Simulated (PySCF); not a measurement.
# C₄CdN₆, a cluster of ions: interaction energy, part 2 of 4

PySCF 2.14.0. Atoms count from 0, parts from 1.

## Step 5: Interaction energy: 2.16 Å

Job settings and geometry (Å):

```
{"job": {"kind": "inter", "xc": "PBE", "basis": "def2-SVP", "disp": "d3bj"}, "charge": 0, "multiplicity": 1, "parts": [{"atoms": "0-0", "charge": 2, "multiplicity": 1}, {"atoms": "1-5", "charge": -1, "multiplicity": 1}, {"atoms": "6-10", "charge": -1, "multiplicity": 1}]}
Cd     0.778430    -0.009089    -0.850016
N     -0.023907    -1.779371    -1.098386
C     -0.503302    -2.852737    -1.289377
N     -0.936361    -4.000523    -1.382702
C     -1.738723    -4.718347    -2.124937
N     -2.439375    -5.412036    -2.743694
N      4.569724     5.576739    -0.547395
C      3.624545     4.897637    -0.528928
N      2.519016     4.199053    -0.504959
C      2.137585     3.029976    -0.551230
N      1.651911     1.942589    -0.574786
```

Method: PBE-D3(BJ)/def2-SVP interaction energy, counterpoise and uncorrected, gas phase.

Standard output:

```text
part 1, own basis, geometry of the cluster: E = -166.7717701958 (as before)

part 2, own basis, geometry of the cluster: E = -240.0338598430 (as before)

part 3, own basis, geometry of the cluster: E = -240.0339069730 (as before)

part 1, own basis, relaxed alone: E = -166.7717701958 (as before)

part 2, own basis, relaxed alone: E = -240.0415354910 (as before)

part 3, own basis, relaxed alone: E = -240.0415354910 (as before)

cluster
final grid: 125192 points
cycle   1  E = -642.9805898170  dE =  4.407e+00  |g| = 3.343e+00  |ddm| = 5.193e+00
cycle   2  E = -533.3703846029  dE =  1.096e+02  |g| = 1.148e+01  |ddm| = 3.041e+01
cycle   3  E = -645.1973642278  dE = -1.118e+02  |g| = 3.034e+00  |ddm| = 2.981e+01
cycle   4  E = -646.6970225418  dE = -1.500e+00  |g| = 2.112e+00  |ddm| = 3.369e+00
cycle   5  E = -647.5214928640  dE = -8.245e-01  |g| = 8.519e-01  |ddm| = 1.916e+00
cycle   6  E = -647.5858098576  dE = -6.432e-02  |g| = 7.092e-01  |ddm| = 1.139e+00
cycle   7  E = -647.6812222467  dE = -9.541e-02  |g| = 2.718e-01  |ddm| = 6.541e-01
cycle   8  E = -647.6968840876  dE = -1.566e-02  |g| = 7.777e-02  |ddm| = 2.452e-01
cycle   9  E = -647.6976780273  dE = -7.939e-04  |g| = 4.751e-02  |ddm| = 8.032e-02
cycle  10  E = -647.6981005665  dE = -4.225e-04  |g| = 2.069e-02  |ddm| = 4.609e-02
cycle  11  E = -647.6981964508  dE = -9.588e-05  |g| = 2.501e-03  |ddm| = 1.498e-02
cycle  12  E = -647.6981965409  dE = -9.015e-08  |g| = 2.760e-03  |ddm| = 5.452e-03
cycle  13  E = -647.6981981569  dE = -1.616e-06  |g| = 1.241e-03  |ddm| = 2.981e-03
cycle  14  E = -647.6981985155  dE = -3.586e-07  |g| = 1.649e-04  |ddm| = 1.024e-03
cycle  15  E = -647.6981985150  dE =  5.011e-10  |g| = 1.800e-04  |ddm| = 2.827e-04
cycle  16  E = -647.6981985164  dE = -1.358e-09  |g| = 1.592e-04  |ddm| = 2.149e-04
cycle  17  E = -647.6981985220  dE = -5.580e-09  |g| = 2.078e-05  |ddm| = 1.203e-04
cycle  18  E = -647.6981985220  dE = -6.389e-11  |g| = 1.304e-05  |ddm| = 2.330e-05
converged SCF energy = -647.6981985220

part 1 in the basis of the cluster
final grid: 125192 points
cycle   1  E = -166.7719679800  dE = -2.001e-04  |g| = 1.613e-03  |ddm| = 9.931e-02
cycle   2  E = -166.7719681120  dE = -1.320e-07  |g| = 1.348e-03  |ddm| = 2.583e-03
cycle   3  E = -166.7719684417  dE = -3.297e-07  |g| = 4.612e-05  |ddm| = 1.254e-03
cycle   4  E = -166.7719684421  dE = -3.809e-10  |g| = 6.967e-06  |ddm| = 3.851e-05
converged SCF energy = -166.7719684421

part 2 in the basis of the cluster
final grid: 125192 points
cycle   1  E = -240.0440747709  dE = -1.020e-02  |g| = 4.242e-02  |ddm| = 8.158e-01
cycle   2  E = -240.0413449695  dE =  2.730e-03  |g| = 1.129e-01  |ddm| = 1.297e-01
cycle   3  E = -240.0443678785  dE = -3.023e-03  |g| = 2.668e-02  |ddm| = 1.078e-01
cycle   4  E = -240.0445307899  dE = -1.629e-04  |g| = 6.958e-03  |ddm| = 2.351e-02
cycle   5  E = -240.0445405259  dE = -9.736e-06  |g| = 3.946e-03  |ddm| = 8.607e-03
cycle   6  E = -240.0445434951  dE = -2.969e-06  |g| = 1.396e-03  |ddm| = 3.439e-03
cycle   7  E = -240.0445439676  dE = -4.725e-07  |g| = 1.067e-04  |ddm| = 1.143e-03
cycle   8  E = -240.0445439700  dE = -2.433e-09  |g| = 4.810e-05  |ddm| = 1.378e-04
cycle   9  E = -240.0445439706  dE = -5.100e-10  |g| = 6.468e-06  |ddm| = 3.957e-05
converged SCF energy = -240.0445439706

part 3 in the basis of the cluster
final grid: 125192 points
cycle   1  E = -240.0433311296  dE = -9.415e-03  |g| = 4.071e-02  |ddm| = 7.430e-01
cycle   2  E = -240.0407468093  dE =  2.584e-03  |g| = 1.097e-01  |ddm| = 1.261e-01
cycle   3  E = -240.0436074238  dE = -2.861e-03  |g| = 2.501e-02  |ddm| = 1.037e-01
cycle   4  E = -240.0437491973  dE = -1.418e-04  |g| = 6.832e-03  |ddm| = 2.213e-02
cycle   5  E = -240.0437586805  dE = -9.483e-06  |g| = 3.803e-03  |ddm| = 8.363e-03
cycle   6  E = -240.0437614545  dE = -2.774e-06  |g| = 1.303e-03  |ddm| = 3.279e-03
cycle   7  E = -240.0437618680  dE = -4.135e-07  |g| = 1.029e-04  |ddm| = 1.081e-03
cycle   8  E = -240.0437618701  dE = -2.141e-09  |g| = 5.000e-05  |ddm| = 1.335e-04
cycle   9  E = -240.0437618707  dE = -5.521e-10  |g| = 5.801e-06  |ddm| = 4.058e-05
converged SCF energy = -240.0437618707

Interaction energy (kcal/mol)
  counterpoise     -527.981
  uncorrected      -540.979
  dispersion part    -2.176
  deformation         9.664
  binding          -518.317

Decomposition of the uncorrected value (kcal/mol)
  electrostatic    -479.618
  Pauli             135.561
  orbital          -194.745
  dispersion         -2.176

Charge of each part in the cluster: 1.574 -0.788 -0.786
```

Wall time 44 s (1 thread of Arm Neoverse N1, shared host); peak memory 0.56 GiB.

Counterpoise interaction energy: -528.0 kcal/mol.

## Step 6: Counterpoise and decomposition: 1.86 Å

The job, as its differences from that of step 5:

```diff
@@ -7,6 +7,6 @@
 N     -2.439375    -5.412036    -2.743694
-N      4.569724     5.576739    -0.547395
-C      3.624545     4.897637    -0.528928
-N      2.519016     4.199053    -0.504959
-C      2.137585     3.029976    -0.551230
-N      1.651911     1.942589    -0.574786
+N      4.450613     5.310601    -0.584926
+C      3.505434     4.631499    -0.566459
+N      2.399905     3.932915    -0.542490
+C      2.018474     2.763838    -0.588761
+N      1.532800     1.676451    -0.612317
```

Level: PBE-D3(BJ)/def2-SVP interaction energy, counterpoise and uncorrected, gas phase.

Standard output:

```text
part 1, own basis, geometry of the cluster: E = -166.7717701958 (as before)

part 2, own basis, geometry of the cluster: E = -240.0338598430 (as before)

part 3, own basis, geometry of the cluster: E = -240.0339069730 (as before)

part 1, own basis, relaxed alone: E = -166.7717701958 (as before)

part 2, own basis, relaxed alone: E = -240.0415354910 (as before)

part 3, own basis, relaxed alone: E = -240.0415354910 (as before)

cluster
final grid: 125192 points
cycle   1  E = -643.8829793044  dE =  3.465e+00  |g| = 3.059e+00  |ddm| = 5.255e+00
cycle   2  E = -551.8785450632  dE =  9.200e+01  |g| = 1.102e+01  |ddm| = 3.884e+01
cycle   3  E = -645.8976910299  dE = -9.402e+01  |g| = 2.593e+00  |ddm| = 3.833e+01
cycle   4  E = -646.4501724031  dE = -5.525e-01  |g| = 2.386e+00  |ddm| = 3.408e+00
cycle   5  E = -647.4391354176  dE = -9.890e-01  |g| = 9.755e-01  |ddm| = 1.932e+00
cycle   6  E = -647.6365021778  dE = -1.974e-01  |g| = 5.120e-01  |ddm| = 1.039e+00
cycle   7  E = -647.7002684254  dE = -6.377e-02  |g| = 1.309e-01  |ddm| = 5.234e-01
cycle   8  E = -647.7022124469  dE = -1.944e-03  |g| = 8.878e-02  |ddm| = 1.597e-01
cycle   9  E = -647.7035541139  dE = -1.342e-03  |g| = 4.498e-02  |ddm| = 8.646e-02
cycle  10  E = -647.7039683355  dE = -4.142e-04  |g| = 1.475e-02  |ddm| = 3.748e-02
cycle  11  E = -647.7040183629  dE = -5.003e-05  |g| = 2.138e-03  |ddm| = 1.137e-02
cycle  12  E = -647.7040195827  dE = -1.220e-06  |g| = 6.636e-04  |ddm| = 2.571e-03
cycle  13  E = -647.7040195864  dE = -3.697e-09  |g| = 6.551e-04  |ddm| = 1.063e-03
cycle  14  E = -647.7040196626  dE = -7.622e-08  |g| = 3.182e-04  |ddm| = 6.485e-04
cycle  15  E = -647.7040196912  dE = -2.863e-08  |g| = 5.823e-05  |ddm| = 3.127e-04
cycle  16  E = -647.7040196900  dE =  1.256e-09  |g| = 9.822e-05  |ddm| = 1.098e-04
cycle  17  E = -647.7040196920  dE = -2.052e-09  |g| = 1.802e-05  |ddm| = 7.556e-05
cycle  18  E = -647.7040196920  dE = -2.842e-11  |g| = 1.433e-05  |ddm| = 2.414e-05
converged SCF energy = -647.7040196920

part 1 in the basis of the cluster
final grid: 125192 points
cycle   1  E = -166.7719943279  dE = -2.264e-04  |g| = 1.807e-03  |ddm| = 1.262e-01
cycle   2  E = -166.7719944856  dE = -1.577e-07  |g| = 1.522e-03  |ddm| = 3.167e-03
cycle   3  E = -166.7719949041  dE = -4.185e-07  |g| = 4.771e-05  |ddm| = 1.526e-03
cycle   4  E = -166.7719949045  dE = -4.111e-10  |g| = 3.459e-06  |ddm| = 4.043e-05
converged SCF energy = -166.7719949045

part 2 in the basis of the cluster
final grid: 125192 points
cycle   1  E = -240.0441844908  dE = -1.031e-02  |g| = 4.243e-02  |ddm| = 8.440e-01
cycle   2  E = -240.0414512997  dE =  2.733e-03  |g| = 1.130e-01  |ddm| = 1.305e-01
cycle   3  E = -240.0444785426  dE = -3.027e-03  |g| = 2.666e-02  |ddm| = 1.080e-01
cycle   4  E = -240.0446411482  dE = -1.626e-04  |g| = 6.961e-03  |ddm| = 2.356e-02
cycle   5  E = -240.0446508647  dE = -9.717e-06  |g| = 3.955e-03  |ddm| = 8.616e-03
cycle   6  E = -240.0446538474  dE = -2.983e-06  |g| = 1.400e-03  |ddm| = 3.447e-03
cycle   7  E = -240.0446543227  dE = -4.752e-07  |g| = 1.067e-04  |ddm| = 1.147e-03
cycle   8  E = -240.0446543251  dE = -2.427e-09  |g| = 4.804e-05  |ddm| = 1.382e-04
cycle   9  E = -240.0446543256  dE = -5.099e-10  |g| = 6.413e-06  |ddm| = 3.960e-05
converged SCF energy = -240.0446543256

part 3 in the basis of the cluster
final grid: 125192 points
cycle   1  E = -240.0445870529  dE = -1.066e-02  |g| = 4.324e-02  |ddm| = 8.763e-01
cycle   2  E = -240.0417894128  dE =  2.798e-03  |g| = 1.144e-01  |ddm| = 1.324e-01
cycle   3  E = -240.0448886813  dE = -3.099e-03  |g| = 2.749e-02  |ddm| = 1.099e-01
cycle   4  E = -240.0450620766  dE = -1.734e-04  |g| = 7.072e-03  |ddm| = 2.424e-02
cycle   5  E = -240.0450720799  dE = -1.000e-05  |g| = 4.032e-03  |ddm| = 8.774e-03
cycle   6  E = -240.0450751760  dE = -3.096e-06  |g| = 1.437e-03  |ddm| = 3.525e-03
cycle   7  E = -240.0450756764  dE = -5.004e-07  |g| = 1.089e-04  |ddm| = 1.175e-03
cycle   8  E = -240.0450756790  dE = -2.568e-09  |g| = 4.750e-05  |ddm| = 1.409e-04
cycle   9  E = -240.0450756794  dE = -4.982e-10  |g| = 6.772e-06  |ddm| = 3.946e-05
converged SCF energy = -240.0450756794

Interaction energy (kcal/mol)
  counterpoise     -530.879
  uncorrected      -544.783
  dispersion part    -2.331
  deformation         9.664
  binding          -521.215

Decomposition of the uncorrected value (kcal/mol)
  electrostatic    -557.887
  Pauli             238.965
  orbital          -223.529
  dispersion         -2.331

Charge of each part in the cluster: 1.616 -0.806 -0.810
```

Run time: 45 s. Hardware: 1 thread of Arm Neoverse N1, shared host; peak memory 0.56 GiB.

In short: -530.9 kcal/mol with counterpoise, basis-set superposition error 13.90.

## Step 7: Counterpoise and decomposition: 2.45 Å

The job, as its differences from that of step 6:

```diff
@@ -7,6 +7,6 @@
 N     -2.439375    -5.412036    -2.743694
-N      4.450613     5.310601    -0.584926
-C      3.505434     4.631499    -0.566459
-N      2.399905     3.932915    -0.542490
-C      2.018474     2.763838    -0.588761
-N      1.532800     1.676451    -0.612317
+N      4.688836     5.842877    -0.509864
+C      3.743656     5.163775    -0.491397
+N      2.638128     4.465191    -0.467428
+C      2.256696     3.296114    -0.513699
+N      1.771022     2.208727    -0.537255
```

With the program's defaults for keys left out, this is: PBE-D3(BJ)/def2-SVP interaction energy, counterpoise and uncorrected, gas phase.

Standard output:

```text
part 1, own basis, geometry of the cluster: E = -166.7717701958 (as before)

part 2, own basis, geometry of the cluster: E = -240.0338598430 (as before)

part 3, own basis, geometry of the cluster: E = -240.0339069730 (as before)

part 1, own basis, relaxed alone: E = -166.7717701958 (as before)

part 2, own basis, relaxed alone: E = -240.0415354910 (as before)

part 3, own basis, relaxed alone: E = -240.0415354910 (as before)

cluster
final grid: 125192 points
cycle   1  E = -641.8985474765  dE =  5.479e+00  |g| = 3.380e+00  |ddm| = 5.209e+00
cycle   2  E = -522.6327172455  dE =  1.193e+02  |g| = 1.228e+01  |ddm| = 2.946e+01
cycle   3  E = -631.1509225066  dE = -1.085e+02  |g| = 5.886e+00  |ddm| = 2.846e+01
cycle   4  E = -647.0810847880  dE = -1.593e+01  |g| = 1.391e+00  |ddm| = 5.295e+00
cycle   5  E = -646.8205056818  dE =  2.606e-01  |g| = 1.935e+00  |ddm| = 2.542e+00
cycle   6  E = -647.4717859115  dE = -6.513e-01  |g| = 8.952e-01  |ddm| = 1.856e+00
cycle   7  E = -647.6568065661  dE = -1.850e-01  |g| = 1.944e-01  |ddm| = 7.959e-01
cycle   8  E = -647.6592009796  dE = -2.394e-03  |g| = 1.618e-01  |ddm| = 2.523e-01
cycle   9  E = -647.6624559318  dE = -3.255e-03  |g| = 1.129e-01  |ddm| = 1.720e-01
cycle  10  E = -647.6653039859  dE = -2.848e-03  |g| = 2.088e-02  |ddm| = 1.099e-01
cycle  11  E = -647.6654097284  dE = -1.057e-04  |g| = 9.722e-03  |ddm| = 3.500e-02
cycle  12  E = -647.6654322114  dE = -2.248e-05  |g| = 2.179e-03  |ddm| = 1.135e-02
cycle  13  E = -647.6654324878  dE = -2.763e-07  |g| = 1.922e-03  |ddm| = 3.875e-03
cycle  14  E = -647.6654331474  dE = -6.597e-07  |g| = 9.162e-04  |ddm| = 2.041e-03
cycle  15  E = -647.6654333413  dE = -1.939e-07  |g| = 2.541e-04  |ddm| = 1.178e-03
cycle  16  E = -647.6654333518  dE = -1.042e-08  |g| = 1.838e-04  |ddm| = 3.321e-04
cycle  17  E = -647.6654333590  dE = -7.257e-09  |g| = 5.807e-05  |ddm| = 1.942e-04
cycle  18  E = -647.6654333588  dE =  2.499e-10  |g| = 6.458e-05  |ddm| = 1.076e-04
cycle  19  E = -647.6654333595  dE = -7.763e-10  |g| = 3.455e-05  |ddm| = 6.044e-05
cycle  20  E = -647.6654333598  dE = -3.024e-10  |g| = 6.646e-06  |ddm| = 4.402e-05
converged SCF energy = -647.6654333598

part 1 in the basis of the cluster
final grid: 125192 points
cycle   1  E = -166.7719409563  dE = -1.737e-04  |g| = 1.390e-03  |ddm| = 8.503e-02
cycle   2  E = -166.7719410631  dE = -1.068e-07  |g| = 1.140e-03  |ddm| = 2.137e-03
cycle   3  E = -166.7719412943  dE = -2.311e-07  |g| = 4.899e-05  |ddm| = 1.008e-03
cycle   4  E = -166.7719412947  dE = -3.960e-10  |g| = 1.608e-05  |ddm| = 4.381e-05
converged SCF energy = -166.7719412947

part 2 in the basis of the cluster
final grid: 125192 points
cycle   1  E = -240.0439833167  dE = -1.011e-02  |g| = 4.238e-02  |ddm| = 7.983e-01
cycle   2  E = -240.0412591998  dE =  2.724e-03  |g| = 1.127e-01  |ddm| = 1.288e-01
cycle   3  E = -240.0442753845  dE = -3.016e-03  |g| = 2.668e-02  |ddm| = 1.076e-01
cycle   4  E = -240.0444383055  dE = -1.629e-04  |g| = 6.951e-03  |ddm| = 2.346e-02
cycle   5  E = -240.0444480450  dE = -9.739e-06  |g| = 3.938e-03  |ddm| = 8.597e-03
cycle   6  E = -240.0444510014  dE = -2.956e-06  |g| = 1.393e-03  |ddm| = 3.431e-03
cycle   7  E = -240.0444514716  dE = -4.702e-07  |g| = 1.065e-04  |ddm| = 1.140e-03
cycle   8  E = -240.0444514740  dE = -2.431e-09  |g| = 4.811e-05  |ddm| = 1.374e-04
cycle   9  E = -240.0444514745  dE = -5.101e-10  |g| = 6.519e-06  |ddm| = 3.953e-05
converged SCF energy = -240.0444514745

part 3 in the basis of the cluster
final grid: 125192 points
cycle   1  E = -240.0422532300  dE = -8.352e-03  |g| = 3.792e-02  |ddm| = 6.310e-01
cycle   2  E = -240.0399178389  dE =  2.335e-03  |g| = 1.042e-01  |ddm| = 1.193e-01
cycle   3  E = -240.0425023597  dE = -2.585e-03  |g| = 2.237e-02  |ddm| = 9.705e-02
cycle   4  E = -240.0426141092  dE = -1.117e-04  |g| = 6.541e-03  |ddm| = 1.998e-02
cycle   5  E = -240.0426228800  dE = -8.771e-06  |g| = 3.573e-03  |ddm| = 7.919e-03
cycle   6  E = -240.0426253475  dE = -2.467e-06  |g| = 1.177e-03  |ddm| = 3.039e-03
cycle   7  E = -240.0426256864  dE = -3.389e-07  |g| = 9.599e-05  |ddm| = 9.913e-04
cycle   8  E = -240.0426256881  dE = -1.733e-09  |g| = 5.027e-05  |ddm| = 1.248e-04
cycle   9  E = -240.0426256887  dE = -5.623e-10  |g| = 4.823e-06  |ddm| = 4.035e-05
converged SCF energy = -240.0426256887

Interaction energy (kcal/mol)
  counterpoise     -508.069
  uncorrected      -520.289
  dispersion part    -2.036
  deformation         9.664
  binding          -498.405

Decomposition of the uncorrected value (kcal/mol)
  electrostatic    -442.952
  Pauli             105.276
  orbital          -180.576
  dispersion         -2.036

Charge of each part in the cluster: 1.548 -0.775 -0.773
```

It took 45 s on 1 thread of Arm Neoverse N1, shared host; peak memory 0.56 GiB.

In short: -508.1 kcal/mol with counterpoise, basis-set superposition error 12.22.

## Step 8: Counterpoise and decomposition: 1.76 Å

The job, as its differences from that of step 7:

```diff
@@ -7,6 +7,6 @@
 N     -2.439375    -5.412036    -2.743694
-N      4.688836     5.842877    -0.509864
-C      3.743656     5.163775    -0.491397
-N      2.638128     4.465191    -0.467428
-C      2.256696     3.296114    -0.513699
-N      1.771022     2.208727    -0.537255
+N      4.410910     5.221889    -0.597437
+C      3.465731     4.542787    -0.578970
+N      2.360202     3.844203    -0.555001
+C      1.978771     2.675126    -0.601272
+N      1.493097     1.587739    -0.624828
```

Method: PBE-D3(BJ)/def2-SVP interaction energy, counterpoise and uncorrected, gas phase.

Standard output:

```text
part 1, own basis, geometry of the cluster: E = -166.7717701958 (as before)

part 2, own basis, geometry of the cluster: E = -240.0338598430 (as before)

part 3, own basis, geometry of the cluster: E = -240.0339069730 (as before)

part 1, own basis, relaxed alone: E = -166.7717701958 (as before)

part 2, own basis, relaxed alone: E = -240.0415354910 (as before)

part 3, own basis, relaxed alone: E = -240.0415354910 (as before)

cluster
final grid: 125192 points
cycle   1  E = -644.0272814293  dE =  3.278e+00  |g| = 2.980e+00  |ddm| = 5.336e+00
cycle   2  E = -534.5499171373  dE =  1.095e+02  |g| = 1.122e+01  |ddm| = 4.257e+01
cycle   3  E = -645.4418376365  dE = -1.109e+02  |g| = 2.955e+00  |ddm| = 4.212e+01
cycle   4  E = -646.9446432689  dE = -1.503e+00  |g| = 1.798e+00  |ddm| = 3.192e+00
cycle   5  E = -647.5059286707  dE = -5.613e-01  |g| = 8.563e-01  |ddm| = 1.624e+00
cycle   6  E = -647.6228455861  dE = -1.169e-01  |g| = 5.404e-01  |ddm| = 1.027e+00
cycle   7  E = -647.6756402468  dE = -5.279e-02  |g| = 2.380e-01  |ddm| = 5.417e-01
cycle   8  E = -647.6871828150  dE = -1.154e-02  |g| = 8.788e-02  |ddm| = 2.330e-01
cycle   9  E = -647.6882228528  dE = -1.040e-03  |g| = 5.116e-02  |ddm| = 8.687e-02
cycle  10  E = -647.6887644399  dE = -5.416e-04  |g| = 1.738e-02  |ddm| = 4.746e-02
cycle  11  E = -647.6888356182  dE = -7.118e-05  |g| = 2.419e-03  |ddm| = 1.400e-02
cycle  12  E = -647.6888359579  dE = -3.397e-07  |g| = 2.613e-03  |ddm| = 4.616e-03
cycle  13  E = -647.6888373717  dE = -1.414e-06  |g| = 1.111e-03  |ddm| = 2.713e-03
cycle  14  E = -647.6888376354  dE = -2.637e-07  |g| = 2.247e-04  |ddm| = 9.315e-04
cycle  15  E = -647.6888376361  dE = -6.899e-10  |g| = 2.343e-04  |ddm| = 3.964e-04
cycle  16  E = -647.6888376418  dE = -5.736e-09  |g| = 1.870e-04  |ddm| = 2.694e-04
cycle  17  E = -647.6888376493  dE = -7.522e-09  |g| = 2.555e-05  |ddm| = 1.392e-04
cycle  18  E = -647.6888376495  dE = -1.476e-10  |g| = 9.702e-06  |ddm| = 2.514e-05
converged SCF energy = -647.6888376495

part 1 in the basis of the cluster
final grid: 125192 points
cycle   1  E = -166.7720019940  dE = -2.351e-04  |g| = 1.861e-03  |ddm| = 1.418e-01
cycle   2  E = -166.7720021595  dE = -1.654e-07  |g| = 1.572e-03  |ddm| = 3.455e-03
cycle   3  E = -166.7720026043  dE = -4.448e-07  |g| = 4.817e-05  |ddm| = 1.639e-03
cycle   4  E = -166.7720026047  dE = -4.149e-10  |g| = 5.955e-06  |ddm| = 4.158e-05
converged SCF energy = -166.7720026047

part 2 in the basis of the cluster
final grid: 125192 points
cycle   1  E = -240.0442242950  dE = -1.035e-02  |g| = 4.243e-02  |ddm| = 8.580e-01
cycle   2  E = -240.0414910622  dE =  2.733e-03  |g| = 1.130e-01  |ddm| = 1.308e-01
cycle   3  E = -240.0445185659  dE = -3.028e-03  |g| = 2.665e-02  |ddm| = 1.080e-01
cycle   4  E = -240.0446810587  dE = -1.625e-04  |g| = 6.961e-03  |ddm| = 2.358e-02
cycle   5  E = -240.0446907645  dE = -9.706e-06  |g| = 3.958e-03  |ddm| = 8.619e-03
cycle   6  E = -240.0446937518  dE = -2.987e-06  |g| = 1.402e-03  |ddm| = 3.451e-03
cycle   7  E = -240.0446942282  dE = -4.764e-07  |g| = 1.067e-04  |ddm| = 1.148e-03
cycle   8  E = -240.0446942306  dE = -2.427e-09  |g| = 4.800e-05  |ddm| = 1.385e-04
cycle   9  E = -240.0446942311  dE = -5.087e-10  |g| = 6.399e-06  |ddm| = 3.961e-05
converged SCF energy = -240.0446942311

part 3 in the basis of the cluster
final grid: 125192 points
cycle   1  E = -240.0450251466  dE = -1.111e-02  |g| = 4.411e-02  |ddm| = 9.283e-01
cycle   2  E = -240.0421540310  dE =  2.871e-03  |g| = 1.159e-01  |ddm| = 1.345e-01
cycle   3  E = -240.0453354618  dE = -3.181e-03  |g| = 2.832e-02  |ddm| = 1.121e-01
cycle   4  E = -240.0455201626  dE = -1.847e-04  |g| = 7.155e-03  |ddm| = 2.497e-02
cycle   5  E = -240.0455303446  dE = -1.018e-05  |g| = 4.113e-03  |ddm| = 8.920e-03
cycle   6  E = -240.0455335589  dE = -3.214e-06  |g| = 1.483e-03  |ddm| = 3.611e-03
cycle   7  E = -240.0455340909  dE = -5.320e-07  |g| = 1.109e-04  |ddm| = 1.208e-03
cycle   8  E = -240.0455340936  dE = -2.723e-09  |g| = 4.630e-05  |ddm| = 1.438e-04
cycle   9  E = -240.0455340941  dE = -4.723e-10  |g| = 7.159e-06  |ddm| = 3.897e-05
converged SCF energy = -240.0455340941

Interaction energy (kcal/mol)
  counterpoise     -521.088
  uncorrected      -535.313
  dispersion part    -2.385
  deformation         9.664
  binding          -511.424

Decomposition of the uncorrected value (kcal/mol)
  electrostatic    -602.854
  Pauli             310.654
  orbital          -240.728
  dispersion         -2.385

Charge of each part in the cluster: 1.639 -0.813 -0.826
```

Run time: 44 s. Hardware: 1 thread of Arm Neoverse N1, shared host; peak memory 0.56 GiB.

Counterpoise interaction energy: -521.1 kcal/mol.

(Part 2 of 4 ends here.)
